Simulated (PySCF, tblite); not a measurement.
# C₄H₁₀GeO: geometry, infrared bands and NMR shifts

Aim: predict the infrared bands and NMR shifts of C₄H₁₀GeO (`C=[CH][GeH2][O]CC`).

The runs use tblite 0.8.0 and PySCF 2.14.0, with density-fitted response routines of our own; the level of theory stands in each step. All values are computed, except where a source is named. Atoms count from 0, in the outputs and in this text.

## 1. The molecule as given

16 atoms, charge 0, multiplicity 1; geometry from: force field or distance geometry start.

Bonds of the start (Å): C0–C1 1.34, C1–Ge2 1.90, Ge2–O3 1.78, O3–C4 1.38, C4–C5 1.52, C0–H6 1.09, C0–H7 1.10, C1–H8 1.11, Ge2–H9 1.56, Ge2–H10 1.55, C4–H11 1.10, C4–H12 1.12, C5–H13 1.10, C5–H14 1.11, C5–H15 1.09.

## 2. Relaxing the molecule with GFN2-xTB

The job: settings as JSON, then the geometry in Å.

```
{"job": {"kind": "relax", "xc": "GFN2-xTB", "basis": "xTB"}, "charge": 0, "multiplicity": 1}
C      2.094200    -0.828300     1.203900
C      2.330200     0.020800     0.192000
Ge     1.026400     1.226800    -0.491500
O     -0.580100     0.997500     0.247600
C     -1.237700    -0.147100    -0.157300
C     -2.593100    -0.297300     0.505200
H      2.883000    -1.496600     1.558900
H      1.114600    -0.873100     1.701500
H      3.358700    -0.017700    -0.220000
H      1.448400     2.687300    -0.128000
H      0.854600     1.070500    -2.022600
H     -1.402100    -0.196600    -1.246300
H     -0.680300    -1.080900     0.114600
H     -2.387400    -0.389100     1.585000
H     -3.227300     0.576400     0.246700
H     -3.009700    -1.243800     0.166200
```

Launch:

```bash
$ OMP_NUM_THREADS=1 python probes_run.py task.json out
```

The driver reads the jobs from task.json and runs them one after another.

Log:

```text
step      E/eV     max force
  0    -533.56038    2.025
  1    -533.68515    0.853
  2    -533.72407    0.660
  3    -533.74717    0.381
  4    -533.76893    0.394
  5    -533.78215    0.249
  6    -533.78753    0.213
  7    -533.79219    0.186
  8    -533.79633    0.172
  9    -533.80023    0.161
 10    -533.80337    0.124
 11    -533.80630    0.147
 12    -533.80959    0.143
 13    -533.81379    0.179
 14    -533.81828    0.179
 15    -533.82196    0.180
 16    -533.82499    0.133
 17    -533.82822    0.159
 18    -533.83169    0.161
 19    -533.83484    0.144
 20    -533.83731    0.134
 21    -533.83946    0.116
 22    -533.84158    0.125
 23    -533.84342    0.101
 24    -533.84458    0.064
 25    -533.84530    0.083
 26    -533.84597    0.083
 27    -533.84687    0.088
 28    -533.84796    0.085
 29    -533.84891    0.075
 30    -533.84957    0.067
 31    -533.85006    0.067
 32    -533.85055    0.068
 33    -533.85110    0.062
 34    -533.85163    0.047
 35    -533.85208    0.046
 36    -533.85248    0.062
 37    -533.85287    0.079
 38    -533.85319    0.066
 39    -533.85339    0.032
 40    -533.85353    0.025
 41    -533.85365    0.035
 42    -533.85377    0.041
 43    -533.85387    0.028
 44    -533.85392    0.014
 45    -533.85396    0.014
 46    -533.85400    0.027
 47    -533.85405    0.030
 48    -533.85409    0.023
 49    -533.85411    0.012
 50    -533.85413    0.013
 51    -533.85416    0.021
 52    -533.85420    0.032
 53    -533.85427    0.039
 54    -533.85435    0.035
 55    -533.85442    0.022
 56    -533.85448    0.023
 57    -533.85456    0.027
 58    -533.85467    0.031
 59    -533.85479    0.031
 60    -533.85487    0.019
 61    -533.85493    0.015
 62    -533.85497    0.020
 63    -533.85505    0.032
 64    -533.85515    0.036
 65    -533.85527    0.027
 66    -533.85537    0.021
 67    -533.85544    0.018
 68    -533.85549    0.024
 69    -533.85555    0.023
 70    -533.85560    0.016
 71    -533.85564    0.016
 72    -533.85569    0.019
 73    -533.85575    0.024
 74    -533.85582    0.023
 75    -533.85588    0.016
 76    -533.85591    0.011
 77    -533.85594    0.013
 78    -533.85597    0.018
 79    -533.85600    0.018
 80    -533.85604    0.017
 81    -533.85610    0.018
 82    -533.85617    0.026
 83    -533.85626    0.027
 84    -533.85636    0.025
 85    -533.85647    0.029
 86    -533.85658    0.031
 87    -533.85668    0.025
 88    -533.85675    0.019
 89    -533.85680    0.018
 90    -533.85683    0.021
 91    -533.85688    0.019
 92    -533.85698    0.012
 93    -533.85702    0.013
 94    -533.85706    0.014
 95    -533.85708    0.012
 96    -533.85711    0.010
 97    -533.85713    0.009
```

Step by step: (not every step is listed)

```
step  energy from step 0 (eV)  largest force (eV/Å)
   0                   0.0000                2.0247
   1                  -0.1248                0.8535
   2                  -0.1637                0.6598
   3                  -0.1868                0.3813
   4                  -0.2085                0.3941
   5                  -0.2218                0.2492
   6                  -0.2271                0.2133
   7                  -0.2318                0.1860
   8                  -0.2360                0.1717
  16                  -0.2646                0.1330
  24                  -0.2842                0.0639
  32                  -0.2902                0.0684
  40                  -0.2931                0.0250
  48                  -0.2937                0.0226
  56                  -0.2941                0.0228
  64                  -0.2948                0.0364
  72                  -0.2953                0.0186
  80                  -0.2957                0.0170
  88                  -0.2964                0.0191
  92                  -0.2966                0.0124
  93                  -0.2966                0.0132
  94                  -0.2967                0.0140
  95                  -0.2967                0.0123
  96                  -0.2967                0.0105
  97                  -0.2967                0.0089
```

Close pairs (by a distance rule), those that changed most:

```
   bond  before (Å)  after (Å)  change (Å)
 Ge2–H9       1.563      1.497      -0.066
 C1–Ge2       1.903      1.965      +0.062
  O3–C4       1.381      1.412      +0.031
 Ge2–O3       1.783      1.753      -0.030
Ge2–H10       1.549      1.519      -0.030
  C1–H8       1.109      1.082      -0.027
 C5–H14       1.110      1.087      -0.023
 C4–H12       1.121      1.098      -0.023
```

The next job starts from the end point, and lists it.

## 3. Vibrational analysis with GFN2-xTB

The job: settings as JSON, then the geometry in Å.

```
{"job": {"kind": "ir", "xc": "GFN2-xTB", "basis": "xTB"}, "charge": 0, "multiplicity": 1}
C      2.131377    -0.767337     1.273928
C      2.329198    -0.077100     0.162613
Ge     1.071984     1.288063    -0.482842
O     -0.569008     0.906577     0.001539
C     -1.270475    -0.285571    -0.282686
C     -2.553412    -0.301965     0.534525
H      2.816615    -1.526260     1.622745
H      1.260211    -0.596211     1.888560
H      3.211188    -0.267152    -0.433924
H      1.176253     2.641906     0.148603
H      1.151962     1.395866    -1.995645
H     -1.509508    -0.332816    -1.352551
H     -0.659090    -1.163576    -0.035596
H     -2.317445    -0.245181     1.594111
H     -3.168498     0.555186     0.273466
H     -3.108951    -1.215485     0.339225
```

Log:

```text
mode    cm-1     km/mol
  1      21.8      0.45
  2      59.0      0.19
  3      85.0      0.69
  4     114.8      4.84
  5     170.4      3.46
  6     218.3      1.59
  7     299.5      9.43
  8     307.9     15.81
  9     390.6     26.66
 10     522.0     96.48
 11     540.6     21.15
 12     574.0     91.21
 13     641.6      8.56
 14     696.1    266.55
 15     799.9    247.44
 16     833.0      8.97
 17     918.0     13.46
 18     942.4     31.63
 19     989.5      5.64
 20    1027.6     19.11
 21    1080.7     48.33
 22    1118.6     89.23
 23    1147.6      9.56
 24    1246.2      2.94
 25    1264.4      0.49
 26    1343.3     10.83
 27    1399.3      7.31
 28    1400.0      2.53
 29    1476.3      2.65
 30    1491.9      1.93
 31    1496.8      2.30
 32    1652.1      3.56
 33    1854.3    417.11
 34    2017.6    406.53
 35    2866.7     61.28
 36    2895.8     58.73
 37    3038.5     15.33
 38    3038.6     43.01
 39    3042.6     31.23
 40    3048.0     23.42
 41    3060.7     32.62
 42    3084.0     46.76
```

Which atoms move in the most intense modes:

```
cm⁻¹  km/mol                                atoms
 522    96.5  C1 27 %, H9 16 %, H6 13 %, H10 12 %
 574    91.2           O3 43 %, C1 12 %, Ge2 10 %
 696   266.6                    H9 47 %, H10 44 %
 800   247.4                    H10 50 %, H9 47 %
1119    89.2  C4 35 %, O3 17 %, H15 15 %, C5 12 %
1854   417.1                             H10 96 %
2018   406.5                              H9 96 %
2867    61.3                   H12 64 %, H11 27 %
```

## 4. NMR shieldings: PBE0/pcSseg-1

Settings changed since step 3:

```diff
@@ -1,2 +1,2 @@
-{"job": {"kind": "ir", "xc": "GFN2-xTB", "basis": "xTB"}, "charge": 0, "multiplicity": 1}
+{"job": {"kind": "nmr", "xc": "PBE0", "basis": "pcSseg-1"}, "charge": 0, "multiplicity": 1}
 C      2.131377    -0.767337     1.273928
```

With the program's defaults for keys left out, this is: GIAO PBE0/pcSseg-1 NMR shielding, non-relativistic, gas phase.

Log:

```text
coarse grid: 58040 points
cycle   1  E = -2309.7118165480  dE = -1.612e-01  |g| = 1.124e+00  |ddm| = 3.537e+00
cycle   2  E = -2309.4635510190  dE =  2.483e-01  |g| = 1.580e+00  |ddm| = 1.853e+00
cycle   3  E = -2309.8447367280  dE = -3.812e-01  |g| = 2.904e-01  |ddm| = 1.441e+00
cycle   4  E = -2309.8592349343  dE = -1.450e-02  |g| = 7.549e-02  |ddm| = 2.395e-01
cycle   5  E = -2309.8600397133  dE = -8.048e-04  |g| = 1.807e-02  |ddm| = 6.238e-02
cycle   6  E = -2309.8601029578  dE = -6.324e-05  |g| = 8.044e-03  |ddm| = 1.727e-02
cycle   7  E = -2309.8601190275  dE = -1.607e-05  |g| = 1.328e-03  |ddm| = 7.104e-03
cycle   8  E = -2309.8601194362  dE = -4.087e-07  |g| = 3.771e-04  |ddm| = 1.377e-03
final grid: 122800 points
cycle   9  E = -2309.8601448902  dE = -3.259e-08  |g| = 4.405e-04  |ddm| = 1.457e-03
cycle  10  E = -2309.8601448634  dE =  2.679e-08  |g| = 5.503e-04  |ddm| = 7.301e-04
cycle  11  E = -2309.8601449357  dE = -7.231e-08  |g| = 7.379e-05  |ddm| = 4.215e-04
cycle  12  E = -2309.8601449371  dE = -1.320e-09  |g| = 4.909e-06  |ddm| = 5.439e-05
cycle  13  E = -2309.8601449371  dE = -1.046e-11  |g| = 2.593e-06  |ddm| = 7.194e-06
converged SCF energy = -2309.8601449371

GIAO shielding tensors (ppm)
atom      isotropic    diamagn.    paramagn.     s11        s22        s33       span
  0 C       43.414     255.965    -212.552    -84.611     45.701    169.151    253.763
  1 C       47.632     261.554    -213.922    -65.997     44.412    164.482    230.479
  2 Ge    1377.631    2755.900   -1378.269   1269.036   1318.013   1545.845    276.809
  3 O      316.040     404.000     -87.960    299.157    309.978    338.985     39.828
  4 C      122.554     245.535    -122.981     90.979    108.753    167.929     76.951
  5 C      165.788     247.335     -81.546    147.568    163.855    185.942     38.374
  6 H       24.993      28.667      -3.674     21.936     24.572     28.471      6.535
  7 H       25.415      33.831      -8.416     21.442     24.310     30.492      9.050
  8 H       25.406      30.749      -5.343     24.153     24.750     27.316      3.163
  9 H       26.660      29.280      -2.621     19.774     22.146     38.060     18.286
 10 H       26.508      29.453      -2.945     19.995     21.953     37.576     17.580
 11 H       27.963      31.362      -3.399     22.590     27.866     33.434     10.845
 12 H       27.805      33.693      -5.888     22.077     29.173     32.165     10.088
 13 H       30.302      30.372      -0.070     26.491     29.125     35.290      8.800
 14 H       30.153      29.020       1.132     26.380     28.408     35.670      9.291
 15 H       30.784      28.544       2.240     26.857     27.709     37.786     10.929
```

Run time: 34 s. Hardware: 1 thread of Arm Neoverse V1, shared host; peak memory 0.96 GiB.

Shifts follow as δ = σ(reference) − σ, with reference shieldings (ppm) from runs at the same level and on the same kind of geometry: 1H TMS 31.72, 13C TMS 186.9, 17O H2O 336.1, 73Ge GeMe4 1331. The references are single molecules in the gas phase, so shifts against H2O, NH3, PH3, H3PO4 or CFCl3 are not on the usual liquid scales and can be off by tens of ppm. Atoms listed in one row are averaged.

```
        atoms                             environment  σ (ppm)  δ (ppm)
           C0                    terminal =CH2 carbon     43.4    143.5
           C1                               alkene CH     47.6    139.3
           C4                     sp3 CH2 bonded to O    122.6     64.4
           C5                           methyl carbon    165.8     21.1
           H6      hydrogen on a terminal =CH2 carbon    24.99     6.72
           H8                hydrogen on an alkene CH    25.41     6.31
           H7      hydrogen on a terminal =CH2 carbon    25.41     6.30
      H9, H10  hydrogen on a germanium bonded to C, O    26.58     5.13
     H11, H12      hydrogen on an sp3 CH2 bonded to O    27.88     3.83
H13, H14, H15             hydrogen on a methyl carbon    30.41     1.30
          Ge2           germanium bonded to C, O, 2 H     1378      -47
           O3                  oxygen bonded to C, Ge    316.0     20.0
```

The run also stored atomic charges by several schemes (e):

```
atoms  Mulliken    IAO  Hirshfeld  ESP fit
   C0     -0.13  -0.27      -0.08    -0.31
   C1     -0.52  -0.41      -0.13    -0.30
  Ge2      0.79   0.86       0.41     0.47
   O3     -0.73  -0.62      -0.24    -0.49
   C4      0.04  -0.04       0.00     0.44
   C5     -0.28  -0.42      -0.12    -0.47
```

Mayer bond orders: C0–C1 1.95, C1–Ge2 0.86, Ge2–O3 0.83, O3–C4 0.90, C4–C5 1.07.

## 5. What came out

| quantity | value |
| --- | --- |
| strongest single infrared mode (GFN2-xTB) | 1854 cm⁻¹, 417 km/mol |
| zero-point energy (GFN2-xTB) | 77.5 kcal/mol |
| 13C shifts against TMS (PBE0/pcSseg-1) | 143.5, 139.3, 64.4, 21.1 ppm |
| 1H shifts against TMS (PBE0/pcSseg-1, means over atoms taken as alike) | 6.72, 6.31, 6.30, 5.13, 3.83, 1.30 ppm |
| 73Ge shifts against GeMe4 (PBE0/pcSseg-1) | -47 ppm |
| 17O shifts against H2O (PBE0/pcSseg-1) | 20.0 ppm |

The optimisation took 97 steps and gained 0.297 eV; among the close pairs (by a distance rule), Ge2–H9 changed most, from 1.563 to 1.497 Å. No mode is imaginary among the 42: a minimum at this level. The strongest single mode, at 1854 cm⁻¹, moves mainly H10. Unscaled tight-binding wavenumbers are off by several per cent, some by more. Its intensities can rank the bands wrongly. The most deshielded carbon is C0 (terminal =CH2 carbon), at 143.5 ppm: the olefinic region. At PBE0/pcSseg-1: Shielding is most anisotropic at Ge2 (span 277 ppm, paramagnetic term -1378 ppm). Spin-orbit coupling is left out, which matters for shieldings and couplings at and beside the heavy atoms.
